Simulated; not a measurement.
Task: vertical and adiabatic energies of changing the electron count of BrIn, with the program, Python API. Give the script and its output. Level of theory (for the species named): PBE0, def2-SVP basis, multiplicity 1.

```yaml
atoms:
  - { symbol: In, position_ang: [0.0000, 0.0000, 0.0000] }
  - { symbol: Br, position_ang: [0.0000, 0.0000, 2.5050] }
```

The script, `brin_adiabatic.py`:
```python
'''How BrIn relaxes after losing an electron.'''

import dft as az
import numpy as np

GEOMETRY = '''
In    0.00000    0.00000    0.00000
Br    0.00000    0.00000    2.50500
'''


def main() -> None:
    system = az.Crystal.molecule()
    for line in GEOMETRY.strip().splitlines():
        symbol, *xyz = line.split()
        system = system.atom(symbol, [float(v) for v in xyz])

    calculation = (
        system.calculation()
        .basis(gaussian='def2-SVP')
        .functional('PBE0')
    )
    symbols = [site.symbol for site in system.cartesian_sites]
    start = np.array([site.position_ang for site in system.cartesian_sites], dtype=float)
    report = calculation.relax(force_tolerance=0.01).run(threads=1).report
    end = np.array(report['positions_ang'])

    minimum = az.Crystal.molecule()
    for symbol, place in zip(symbols, end):
        minimum = minimum.atom(symbol, place.tolist())
    ion = minimum.calculation().basis(gaussian='def2-SVP').functional('PBE0').charge(1).spin('collinear', total=1)
    vertical = ion.run(threads=1).report
    settled = ion.relax(force_tolerance=0.01, max_steps=80).run(threads=1).report
    print(f'vertical ionisation energy   {vertical["free_energy_ev"] - report["free_energy_ev"]:.3f} eV')
    print(f'adiabatic, no zero point     {settled["free_energy_ev"] - report["free_energy_ev"]:.3f} eV')
    print(f'relaxation energy of the ion {vertical["free_energy_ev"] - settled["free_energy_ev"]:.3f} eV')
    ionised = np.array(settled['positions_ang'])
    print('final positions (A) and the move of each atom')
    for symbol, xyz, old in zip(symbols, ionised, end):
        print(f'{symbol:2s} {xyz[0]:10.5f} {xyz[1]:10.5f} {xyz[2]:10.5f}   {np.linalg.norm(xyz - old):7.4f}')


if __name__ == '__main__':
    main()
```

```console
$ python brin_adiabatic.py
vertical ionisation energy   9.225 eV
adiabatic, no zero point     9.202 eV
relaxation energy of the ion 0.024 eV
final positions (A) and the move of each atom
In   -0.00000    0.00000    0.00446    0.0439
Br    0.00000   -0.00000    2.50054    0.0439
```

Caveats:
- The energies are electronic: no zero-point or thermal terms, and the basis set is short of its limit. The product may relax into another structure. 
- def2 sets replace the cores of elements past krypton by effective core potentials.
- The spin state was assumed, and another may lie lower.
- Run time: 21 s on 1 thread of Arm Neoverse V2, on a shared host, peak memory 0.24 GiB.
